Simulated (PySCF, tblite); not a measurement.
# C6H12BNO: geometry, infrared bands, NMR shifts, electronic excitations and core binding energies, part 3 of 3

tblite 0.8.0 and PySCF 2.14.0. Atoms count from 0. Earlier steps stand in the parts before.

### 8 Core holes by ΔSCF: SCAN, X2C

Job settings and geometry (Å):

```
{"job": {"kind": "xps"}, "charge": 0, "multiplicity": 1}
B     -2.182507    -1.475336    -0.199988
O     -0.981902    -0.557984     0.438975
C      0.372639    -1.011194     0.219213
C      1.212117     0.254398     0.195685
C      2.531226     0.102137    -0.538009
C      0.232486     1.243488    -0.435898
C     -1.088032     0.860817     0.221990
C     -1.293816     1.525595     1.513601
N     -1.427747     2.084387     2.516871
H     -2.070143    -1.280760    -1.407534
H     -3.190479    -1.008742     0.300619
H     -1.895852    -2.602316     0.161388
H      0.617762    -1.715627     1.024002
H      0.391137    -1.536582    -0.749179
H      1.405359     0.571504     1.235429
H      3.092310     1.047876    -0.535326
H      3.165792    -0.661209    -0.063453
H      2.370200    -0.195077    -1.586402
H      0.495691     2.297087    -0.273907
H      0.153587     1.061852    -1.519395
H     -1.968089     1.027329    -0.415652
```

Method: delta-SCF UKS SCAN, pcX-2 on the ionised atom, pcseg-1 elsewhere, spin-free X2C.

What it wrote:

```text
ground state, core basis on atom 0 (B), 217 functions
  cycle   1  E = -390.44440597  |g| = 6.23e-01
  cycle   2  E = -390.19016642  |g| = 1.21e+00
  cycle   3  E = -390.51145320  |g| = 3.84e-01
  cycle   4  E = -390.54636269  |g| = 7.26e-02
  cycle   5  E = -390.54722485  |g| = 3.99e-02
  cycle   6  E = -390.54751620  |g| = 1.02e-02
  cycle   7  E = -390.54753445  |g| = 3.36e-03
  cycle   8  E = -390.54753886  |g| = 9.42e-04
  cycle   9  E = -390.54753819  |g| = 2.61e-04
  E(ground) = -390.56918736 Eh
hole in B 1s of atom 0
  cycle   1  E = -382.98345599  |g| = 1.16e+00
  cycle   2  E = -381.03711187  |g| = 2.00e+00
  cycle   3  E = -383.20388409  |g| = 6.31e-01
  cycle   4  E = -383.27398799  |g| = 5.25e-01
  cycle   5  E = -383.37390527  |g| = 2.21e-01
  cycle   6  E = -383.39242800  |g| = 1.10e-01
  cycle   7  E = -383.39710646  |g| = 1.89e-02
  cycle   8  E = -383.39727286  |g| = 5.54e-03
  cycle   9  E = -383.39728855  |g| = 2.81e-03
  cycle  10  E = -383.39729402  |g| = 9.91e-04
  cycle  11  E = -383.39729351  |g| = 3.76e-04
  E(ion) = -383.41854212 Eh   <S^2> = 0.7698   hole on atom = 1.000   binding energy = 194.579 eV
ground state, core basis on atom 1 (O), 217 functions
  cycle   1  E = -390.58408345  |g| = 9.91e-02
  cycle   2  E = -390.58317304  |g| = 8.31e-02
  cycle   3  E = -390.58360185  |g| = 6.52e-02
  cycle   4  E = -390.58422787  |g| = 2.70e-02
  cycle   5  E = -390.58439195  |g| = 2.11e-03
  cycle   6  E = -390.58439283  |g| = 4.33e-04
  E(ground) = -390.60257075 Eh
hole in O 1s of atom 1
  cycle   1  E = -369.88179579  |g| = 2.24e+00
  cycle   2  E = -368.45792354  |g| = 2.69e+00
  cycle   3  E = -370.33518654  |g| = 9.15e-01
  cycle   4  E = -370.32804628  |g| = 8.92e-01
  cycle   5  E = -370.69489197  |g| = 2.38e-01
  cycle   6  E = -370.71998804  |g| = 6.74e-02
  cycle   7  E = -370.72201967  |g| = 1.50e-02
  cycle   8  E = -370.72211750  |g| = 4.25e-03
  cycle   9  E = -370.72212589  |g| = 1.93e-03
  cycle  10  E = -370.72212907  |g| = 6.18e-04
  cycle  11  E = -370.72212815  |g| = 2.15e-04
  E(ion) = -370.74047801 Eh   <S^2> = 0.7638   hole on atom = 1.000   binding energy = 540.475 eV
ground state, core basis on atom 2 (C), 217 functions
  cycle   1  E = -390.55570443  |g| = 9.52e-02
  cycle   2  E = -390.55287880  |g| = 1.47e-01
  cycle   3  E = -390.55664920  |g| = 2.18e-02
  cycle   4  E = -390.55670757  |g| = 1.21e-02
  cycle   5  E = -390.55673966  |g| = 4.27e-03
  cycle   6  E = -390.55674361  |g| = 4.95e-04
  E(ground) = -390.57682946 Eh
hole in C 1s of atom 2
  cycle   1  E = -379.22052001  |g| = 1.51e+00
  cycle   2  E = -376.49967055  |g| = 2.59e+00
  cycle   3  E = -379.50043486  |g| = 8.02e-01
  cycle   4  E = -379.68290273  |g| = 5.11e-01
  cycle   5  E = -379.75058936  |g| = 2.82e-01
  cycle   6  E = -379.77307615  |g| = 1.80e-01
  cycle   7  E = -379.78671626  |g| = 3.07e-02
  cycle   8  E = -379.78719054  |g| = 9.05e-03
  cycle   9  E = -379.78724053  |g| = 4.63e-03
  cycle  10  E = -379.78725632  |g| = 2.17e-03
  cycle  11  E = -379.78726205  |g| = 8.03e-04
  cycle  12  E = -379.78726186  |g| = 2.95e-04
  E(ion) = -379.80645918 Eh   <S^2> = 0.7779   hole on atom = 1.000   binding energy = 293.077 eV
ground state, core basis on atom 3 (C), 217 functions
  cycle   1  E = -390.55658500  |g| = 5.98e-02
  cycle   2  E = -390.55652239  |g| = 2.76e-02
  cycle   3  E = -390.55656610  |g| = 2.47e-02
  cycle   4  E = -390.55667853  |g| = 9.75e-03
  cycle   5  E = -390.55669940  |g| = 1.93e-03
  cycle   6  E = -390.55670205  |g| = 5.68e-04
  cycle   7  E = -390.55670122  |g| = 6.51e-05
  E(ground) = -390.57688165 Eh
hole in C 1s of atom 3
  cycle   1  E = -379.25694736  |g| = 1.52e+00
  cycle   2  E = -376.45471404  |g| = 2.69e+00
  cycle   3  E = -379.68981715  |g| = 4.86e-01
  cycle   4  E = -379.77080045  |g| = 3.58e-01
  cycle   5  E = -379.80143322  |g| = 2.52e-01
  cycle   6  E = -379.82708883  |g| = 8.85e-02
  cycle   7  E = -379.83022598  |g| = 2.91e-02
  cycle   8  E = -379.83055818  |g| = 7.91e-03
  cycle   9  E = -379.83059247  |g| = 3.78e-03
  cycle  10  E = -379.83060163  |g| = 1.71e-03
  cycle  11  E = -379.83060482  |g| = 5.19e-04
  cycle  12  E = -379.83060500  |g| = 2.08e-04
  E(ion) = -379.84977290 Eh   <S^2> = 0.7702   hole on atom = 1.000   binding energy = 291.899 eV
ground state, core basis on atom 4 (C), 217 functions
  cycle   1  E = -390.55430100  |g| = 5.75e-02
  cycle   2  E = -390.55426272  |g| = 2.07e-02
  cycle   3  E = -390.55423950  |g| = 2.32e-02
  cycle   4  E = -390.55433389  |g| = 1.16e-02
  cycle   5  E = -390.55436276  |g| = 6.51e-04
  cycle   6  E = -390.55436260  |g| = 2.34e-04
  E(ground) = -390.57427972 Eh
hole in C 1s of atom 4
  cycle   1  E = -379.27981133  |g| = 1.50e+00
  cycle   2  E = -373.60879416  |g| = 2.94e+00
  cycle   3  E = -379.57926820  |g| = 6.02e-01
  cycle   4  E = -379.74779047  |g| = 4.41e-01
  cycle   5  E = -379.79428899  |g| = 3.18e-01
  cycle   6  E = -379.83117190  |g| = 1.34e-01
  cycle   7  E = -379.83865568  |g| = 4.17e-02
  cycle   8  E = -379.83936637  |g| = 8.26e-03
  cycle   9  E = -379.83939587  |g| = 3.97e-03
  cycle  10  E = -379.83940608  |g| = 1.38e-03
  cycle  11  E = -379.83940651  |g| = 6.05e-04
  cycle  12  E = -379.83940719  |g| = 3.26e-04
  E(ion) = -379.85830122 Eh   <S^2> = 0.7678   hole on atom = 1.000   binding energy = 291.597 eV
ground state, core basis on atom 5 (C), 217 functions
  cycle   1  E = -390.55595852  |g| = 5.80e-02
  cycle   2  E = -390.55592846  |g| = 2.17e-02
  cycle   3  E = -390.55592014  |g| = 2.25e-02
  cycle   4  E = -390.55601708  |g| = 1.09e-02
  cycle   5  E = -390.55604461  |g| = 1.08e-03
  cycle   6  E = -390.55604322  |g| = 2.13e-04
  E(ground) = -390.57633062 Eh
hole in C 1s of atom 5
  cycle   1  E = -379.25571088  |g| = 1.52e+00
  cycle   2  E = -376.12758406  |g| = 2.81e+00
  cycle   3  E = -379.64855382  |g| = 5.61e-01
  cycle   4  E = -379.61640917  |g| = 6.71e-01
  cycle   5  E = -379.78318506  |g| = 3.02e-01
  cycle   6  E = -379.82561330  |g| = 7.40e-02
  cycle   7  E = -379.82746427  |g| = 3.10e-02
  cycle   8  E = -379.82783268  |g| = 8.03e-03
  cycle   9  E = -379.82786373  |g| = 3.68e-03
  cycle  10  E = -379.82787527  |g| = 1.58e-03
  cycle  11  E = -379.82787757  |g| = 5.64e-04
  cycle  12  E = -379.82787733  |g| = 2.63e-04
  E(ion) = -379.84731004 Eh   <S^2> = 0.7694   hole on atom = 1.000   binding energy = 291.952 eV
ground state, core basis on atom 6 (C), 217 functions
  cycle   1  E = -390.55876778  |g| = 5.93e-02
  cycle   2  E = -390.55860531  |g| = 3.33e-02
  cycle   3  E = -390.55822645  |g| = 5.28e-02
  cycle   4  E = -390.55883060  |g| = 1.35e-02
  cycle   5  E = -390.55887224  |g| = 1.08e-03
  cycle   6  E = -390.55887283  |g| = 4.19e-04
  E(ground) = -390.57844139 Eh
hole in C 1s of atom 6
  cycle   1  E = -379.17827752  |g| = 1.52e+00
  cycle   2  E = -374.57029927  |g| = 3.23e+00
  cycle   3  E = -379.34122473  |g| = 9.27e-01
  cycle   4  E = -379.49373139  |g| = 7.35e-01
  cycle   5  E = -379.70178388  |g| = 3.03e-01
  cycle   6  E = -379.74284919  |g| = 1.15e-01
  cycle   7  E = -379.74722696  |g| = 3.85e-02
  cycle   8  E = -379.74790200  |g| = 9.73e-03
  cycle   9  E = -379.74796685  |g| = 4.88e-03
  cycle  10  E = -379.74798915  |g| = 2.93e-03
  cycle  11  E = -379.74800256  |g| = 1.25e-03
  cycle  12  E = -379.74800503  |g| = 7.15e-04
  cycle  13  E = -379.74800747  |g| = 3.93e-04
  E(ion) = -379.76701045 Eh   <S^2> = 0.7785   hole on atom = 1.000   binding energy = 294.194 eV
ground state, core basis on atom 7 (C), 217 functions
  cycle   1  E = -390.55977413  |g| = 6.04e-02
  cycle   2  E = -390.55943775  |g| = 4.56e-02
  cycle   3  E = -390.55904008  |g| = 6.17e-02
  cycle   4  E = -390.55985826  |g| = 1.29e-02
  cycle   5  E = -390.55989371  |g| = 1.85e-03
  cycle   6  E = -390.55989455  |g| = 5.67e-04
  cycle   7  E = -390.55989412  |g| = 6.29e-05
  E(ground) = -390.58205788 Eh
hole in C 1s of atom 7
  cycle   1  E = -379.25732815  |g| = 1.51e+00
  cycle   2  E = -373.17733716  |g| = 2.83e+00
  cycle   3  E = -375.12542455  |g| = 2.04e+00
  cycle   4  E = -379.51098919  |g| = 8.22e-01
  cycle   5  E = -379.74212196  |g| = 3.69e-01
  cycle   6  E = -379.77650612  |g| = 1.86e-01
  cycle   7  E = -379.80175663  |g| = 5.22e-02
  cycle   8  E = -379.80377807  |g| = 2.43e-02
  cycle   9  E = -379.80408626  |g| = 1.68e-02
  cycle  10  E = -379.80428213  |g| = 7.01e-03
  cycle  11  E = -379.80436117  |g| = 3.33e-03
  cycle  12  E = -379.80438382  |g| = 2.84e-03
  cycle  13  E = -379.80439517  |g| = 7.65e-04
  cycle  14  E = -379.80439806  |g| = 3.23e-04
  E(ion) = -379.82489156 Eh   <S^2> = 0.8186   hole on atom = 1.000   binding energy = 292.717 eV
ground state, core basis on atom 8 (N), 217 functions
  cycle   1  E = -390.56943688  |g| = 7.44e-02
  cycle   2  E = -390.56872059  |g| = 6.20e-02
  cycle   3  E = -390.56799626  |g| = 8.44e-02
  cycle   4  E = -390.56953643  |g| = 6.56e-03
  cycle   5  E = -390.56954804  |g| = 7.68e-04
  cycle   6  E = -390.56954931  |g| = 1.86e-04
  E(ground) = -390.58818134 Eh
hole in N 1s of atom 8
  cycle   1  E = -374.95737015  |g| = 1.84e+00
  cycle   2  E = -369.66355266  |g| = 2.81e+00
  cycle   3  E = -374.87456152  |g| = 1.10e+00
  cycle   4  E = -375.41224181  |g| = 7.66e-01
  cycle   5  E = -375.61047239  |g| = 3.53e-01
  cycle   6  E = -375.60907970  |g| = 2.33e-01
  cycle   7  E = -375.66122987  |g| = 4.37e-02
  cycle   8  E = -375.66267234  |g| = 1.68e-02
  cycle   9  E = -375.66288707  |g| = 1.14e-02
  cycle  10  E = -375.66298878  |g| = 6.37e-03
  cycle  11  E = -375.66304646  |g| = 3.90e-03
  cycle  12  E = -375.66305877  |g| = 2.57e-03
  cycle  13  E = -375.66306362  |g| = 6.49e-04
  cycle  14  E = -375.66306265  |g| = 2.79e-04
  E(ion) = -375.68172272 Eh   <S^2> = 0.8141   hole on atom = 1.000   binding energy = 405.625 eV
```

It took 4 min on 1 thread of Arm Neoverse V2, shared host; peak memory 0.81 GiB.

Binding energies by hole, beside the orbital energy of the ground state; the difference holds orbital relaxation and, for a density functional, its self-interaction error:

| hole | stands for | environment | ΔSCF (eV) | −ε (eV) | ⟨S²⟩ |
| --- | --- | --- | --- | --- | --- |
| B1s on B0 | B0 | boron bonded to O, 3 H | 194.58 | 178.9 | 0.770 |
| O1s on O1 | O1 | donor oxygen of a Lewis adduct | 540.48 | 519.3 | 0.764 |
| C1s on C2 | C2 | sp3 CH2 bonded to O | 293.08 | 276.1 | 0.778 |
| C1s on C3 | C3 | sp3 CH in a ring | 291.90 | 275.1 | 0.770 |
| C1s on C4 | C4 | methyl carbon | 291.60 | 274.4 | 0.768 |
| C1s on C5 | C5 | sp3 CH2 in a ring | 291.95 | 275.1 | 0.769 |
| C1s on C6 | C6 | sp3 CH bonded to O, α to a nitrile | 294.19 | 277.3 | 0.778 |
| C1s on C7 | C7 | nitrile carbon | 292.72 | 275.2 | 0.819 |
| N1s on N8 | N8 | nitrile nitrogen | 405.63 | 386.6 | 0.814 |

### 9 Comparing the runs: NMR shifts

Shifts (ppm) of some atoms, chosen among heavy atoms and hydrogens apart, means over like atoms, with basis size and wall time:

| run | C7 | C2 | C6 | H9 | H14 | O1 | N8 | functions | time |
| --- | --- | --- | --- | --- | --- | --- | --- | --- | --- |
| PBE0/pcSseg-1 | 121.8 | 84.5 | 75.8 | 3.17 | 2.47 | 70.5 | 318.1 | 213 | 47 s |
| PBE/pcSseg-1 | 118.6 | 87.6 | 79.1 | 3.31 | 2.61 | 87.4 | 314.9 | 213 | 53 s |

### 10 What came out

What follows sums up all 3 parts.

| quantity | value |
| --- | --- |
| strongest single infrared mode (GFN2-xTB) | 2420 cm⁻¹, 240 km/mol |
| zero-point energy (GFN2-xTB) | 108.1 kcal/mol |
| point group | C1 |
| rotational constants (main isotopes) | 2.08, 1.41, 0.98 GHz |
| 13C shifts against TMS (PBE0/pcSseg-1) | 121.8, 84.5, 75.8, 40.9, 36.1, 15.1 ppm |
| 1H shifts against TMS (PBE0/pcSseg-1, means over atoms taken as alike) | 4.46, 4.23, 3.20, 3.17, 2.47, 1.91, 1.78, 1.09 ppm |
| 11B shifts against BF3·OEt2 (PBE0/pcSseg-1) | 1.5 ppm |
| 17O shifts against H2O (PBE0/pcSseg-1) | 70.5 ppm |
| 15N shifts against NH3 (PBE0/pcSseg-1) | 318.1 ppm |
| surface potential, least and greatest | -1.48 V and 1.53 V |
| lowest singlet (wB97X-D/def2-SVPD) | 7.19 eV (172 nm), f = 0.001 |
| brightest single state of those computed | state 8, 8.34 eV, f = 0.076 |
| lowest triplet | 6.23 eV |
| vertical ionisation energy (ΔSCF) | 10.40 eV |
| C1s binding energies, SCAN/pcX-2 | C6 294.19, C2 293.08, C7 292.72, C5 291.95, C3 291.90, C4 291.60 eV |
| B1s binding energies, SCAN/pcX-2 | B0 194.58 eV |
| O1s binding energies, SCAN/pcX-2 | O1 540.48 eV |
| N1s binding energies, SCAN/pcX-2 | N8 405.63 eV |
| range of the shift of O1 | 70.5 to 87.4 ppm |

Relaxing lowered the energy by 0.382 eV in 147 steps; the close pair that moved most is B0–O1, from 1.495 to 1.648 Å (GFN2-xTB). No mode is imaginary among the 57: a minimum at this level. The strongest single mode, at 2420 cm⁻¹, moves mainly H9. GFN2-xTB is a fitted tight-binding method: band positions and strengths are rough. Its intensities can rank the bands wrongly. Relaxing lowered the energy by 0.259 eV in 10 steps; the close pair that moved most is B0–H11, from 1.157 to 1.218 Å (PBE0/def2-SVP). The most deshielded carbon is C7 (nitrile carbon), at 121.8 ppm: C≡N carbons fall here, among the sp2 signals but without a proton. The most deshielded hydrogen is H20 (hydrogen on an sp3 CH bonded to O, α to a nitrile), at 4.46 ppm: its carbon carries O, hence the downfield position. At PBE0/pcSseg-1, counted by nearest atom on the grid, the HOMO lies on H9 44 %; H10 17 %, the LUMO on N8 30 %; C7 25 %. The first singlet state (HOMO→LUMO 0.73, HOMO→LUMO+1 0.11) lies at 7.19 eV and is weak; of the 10 states computed, the strongest absorption comes from state 8 at 8.34 eV. The lowest triplet lies 0.96 eV below the lowest singlet (triplets in Tamm-Dancoff, singlets in full TDDFT). ΔSCF puts the ionisation energy at 10.40 eV, 0.41 eV above −ε(HOMO). Across the 2 runs the shift of O1 moves most, between 70.5 (PBE0/pcSseg-1) and 87.4 ppm (PBE/pcSseg-1).
